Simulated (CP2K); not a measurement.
# InSi2H7 (SMILES [SiH3][SiH2][InH2]) at PM3

Aim: the energy change on altering one bond length of InSi2H7 at PM3, from 2 runs. 

Program for the calculation: CP2K 2026.2.

## 1. The molecule

The species is InSi2H7 (10 atoms), meant as a singlet with charge 0. SMILES: `[SiH3][SiH2][InH2]`. The coordinates come from a PBE0-D4/def2-TZVP relaxation.

Bond lengths: Si1–Si2 2.339 Å, Si2–In3 2.571 Å, Si1–H4 1.488 Å, Si1–H5 1.489 Å, Si1–H6 1.489 Å, Si2–H7 1.491 Å, Si2–H8 1.492 Å, In3–H9 1.728 Å, In3–H10 1.728 Å. Some angles: Si1–Si2–In3 110.2°, Si1–Si2–H7 108.2°, Si1–Si2–H8 107.8°, In3–Si2–H7 111.9°, In3–Si2–H8 111.1°, Si2–Si1–H4 112.1°, Si2–Si1–H5 109.8°, Si2–Si1–H6 109.8°, Si2–In3–H9 121.0°, Si2–In3–H10 120.2°.

## 2. A single-point energy at PM3

molecule.inp reads:

```
&GLOBAL
  PROJECT molecule
  RUN_TYPE ENERGY
  PRINT_LEVEL MEDIUM
&END

&FORCE_EVAL
  METHOD Quickstep
  &DFT
    &QS
      METHOD PM3
      EPS_DEFAULT 1.0E-10
      &SE
        &COULOMB
          CUTOFF [angstrom] 50
          RC_RANGE [angstrom] 0
        &END
        &EXCHANGE
          CUTOFF [angstrom] 50
          RC_RANGE [angstrom] 0
        &END
      &END
    &END
    &POISSON
      PERIODIC NONE
      POISSON_SOLVER ANALYTIC
    &END
    &SCF
      SCF_GUESS ATOMIC
      EPS_SCF 1.0E-07
      MAX_SCF 80
      ADDED_MOS 4
      &DIAGONALIZATION
        ALGORITHM STANDARD
      &END
      &MIXING
        METHOD DIRECT_P_MIXING
        ALPHA 0.4
      &END
    &END
    &PRINT
      &MOMENTS
        PERIODIC F
        REFERENCE COM
        MAX_MOMENT 1
      &END
      &MO ON
        ENERGIES T
        OCCUPATION_NUMBERS T
        NDIGITS 6
        &EACH
          QS_SCF 0
        &END
        ADD_LAST NUMERIC
      &END
      &HIRSHFELD OFF
      &END
    &END
  &END
  &SUBSYS
    &CELL
      ABC 17.8 15.9 16.7
      PERIODIC NONE
    &END
    &COORD
      Si     7.085250     8.804700     6.877200
      Si     8.559250     7.089700     7.476400
      In    10.420950     8.009700     8.991900
      H      5.995050     8.321100     5.987300
      H      7.828450     9.884500     6.171300
      H      6.470450     9.392900     8.099300
      H      7.774850     6.015500     8.150600
      H      9.124850     6.514500     6.221500
      H     10.297550     7.911500    10.712700
      H     11.804950     8.779900     8.299900
    &END
  &END
&END
```

Command:

```
$ OMP_NUM_THREADS=1 cp2k.psmp -i molecule.inp -o molecule.out
```

The log of the run:

```text
CP2K| version string:                                       CP2K version 2026.2
[...]
 GLOBAL| Method name                                                        CP2K
[...]
 GLOBAL| Run type                                                         ENERGY
[...]
                             - Atoms:                                         10
[...]
                             - Spherical basis functions:                     19
[...]
 Number of electrons:                                                         18
[...]
     1 P_Mix/Diag. 0.40E+00    0.0     0.82642277        -7.8271467409 -7.83E+00
[...]
    17 DIIS/Diag.  0.32E-07    0.0     0.00000005       -11.2046442075 -1.07E-13
  *** SCF run converged in    17 steps ***
  Core-core repulsion energy [eV]:                            567.51678705316124
  Core Hamiltonian energy [eV]:                              -399.27740610376662
  Two-electron integral energy [eV]:                         -946.26651091273288
  Electronic energy [eV]:                                    -872.41066156013301
  Total energy [eV]:                                         -304.89387450697183
  Atomic reference energy [eV]:                               306.79580427933837
  Heat of formation [kcal/mol]:                                43.85954596355461
[...]
 SE_DIPOLE| Moment [Debye]          1.57051228       0.30491914       1.19713145
 SE_DIPOLE| Derivative [a.u.]       0.00000000       0.00000000       0.00000000
 ENERGY| Total FORCE_EVAL ( QS ) energy [hartree]            -11.204644207520188
[...]
```

It took 0.22 s on 1 thread of Arm Neoverse V2, shared host.

## 3. The distorted shape

run.inp reads:

```
&force_eval
  method QS
  &dft
    charge 0
    multiplicity 1
    &qs
      method PM3
      eps_default 1.0E-10
      &se
        &coulomb
          cutoff [angstrom] 50
          rc_range [angstrom] 0
        &end
        &exchange
          cutoff [angstrom] 50
          rc_range [angstrom] 0
        &end
      &end
    &end
    &poisson
      periodic NONE
      poisson_solver ANALYTIC
    &end
    &scf
      scf_guess ATOMIC
      eps_scf 1.0E-07
      max_scf 80
      added_mos 4
      &diagonalization
        algorithm STANDARD
      &end
      &mixing
        method DIRECT_P_MIXING
        alpha 0.4
      &end
    &end
    &print
      &moments
        periodic F
        reference COM
        max_moment 1
      &end
      &mo ON
        energies T
        occupation_numbers T
        ndigits 6
        &each
          qs_scf 0
        &end
        add_last NUMERIC
      &end
      &hirshfeld OFF
      &end
    &end
  &end
  &subsys
    &cell
      abc [angstrom] 17.8 15.9 17.2
      periodic NONE
    &end
    &coord
      Si     7.085250     8.804700     6.869087
      Si     8.559250     7.089700     7.468288
      In    10.420950     8.009700     8.983788
      H      5.995050     8.321100     5.979188
      H      7.828450     9.884500     6.163187
      H      6.470450     9.392900     8.091188
      H      7.774850     6.015500     8.142488
      H      9.124850     6.514500     6.213388
      H     10.260531     7.882041    11.220812
      H     11.804950     8.779900     8.291788
    &end
  &end
&end

&global
  project_name run
  run_type ENERGY
  print_level MEDIUM
&end
```

Command:

```
$ OMP_NUM_THREADS=1 cp2k.psmp run.inp > run.out
```

The log of the run:

```text
CP2K| version string:                                       CP2K version 2026.2
[...]
 GLOBAL| Method name                                                        CP2K
[...]
 GLOBAL| Run type                                                         ENERGY
[...]
                             - Atoms:                                         10
[...]
                             - Spherical basis functions:                     19
[...]
 Number of electrons:                                                         18
[...]
     1 P_Mix/Diag. 0.40E+00    0.0     0.85206074        -7.8511430220 -7.85E+00
[...]
    20 DIIS/Diag.  0.28E-07    0.0     0.00000005       -11.1622808242 -4.44E-14
  *** SCF run converged in    20 steps ***
  Core-core repulsion energy [eV]:                            560.85483218080174
  Core Hamiltonian energy [eV]:                              -398.67793125634239
  Two-electron integral energy [eV]:                         -931.83601829095608
  Electronic energy [eV]:                                    -864.59594040182037
  Total energy [eV]:                                         -303.74110822101875
  Atomic reference energy [eV]:                               306.79580427933837
  Heat of formation [kcal/mol]:                                70.44297014597683
[...]
 SE_DIPOLE| Moment [Debye]          1.56463900       0.32371869       0.97771591
 SE_DIPOLE| Derivative [a.u.]       0.00000000       0.00000000       0.00000000
 ENERGY| Total FORCE_EVAL ( QS ) energy [hartree]            -11.162280824164535
[...]
```

It took 0.22 s on 1 thread of Arm Neoverse V2, shared host.

## 4. What came out

Level: PM3.

```
                                                          quantity          value
                                         first shape: total energy   -11.20464 Eh
                                        first shape: dipole moment         2.00 D
                                          first shape: HOMO energy       -9.93 eV
                                          first shape: LUMO energy       -3.12 eV
                                        first shape: HOMO–LUMO gap        6.81 eV
                                    first shape: heat of formation  43.9 kcal/mol
                                     distorted shape: total energy   -11.16228 Eh
                                    distorted shape: dipole moment         1.87 D
                                      distorted shape: HOMO energy       -9.85 eV
                                      distorted shape: LUMO energy       -2.98 eV
                                    distorted shape: HOMO–LUMO gap        6.87 eV
                                distorted shape: heat of formation  70.4 kcal/mol
energy change with the In3–H9 bond stretched from 1.728 to 2.246 Å       1.153 eV
```

With the In3–H9 bond stretched from 1.728 to 2.246 Å the energy rises by 1.15 eV (27 kcal/mol). The first shape isn't relaxed at this level, so the change isn't measured from a minimum.
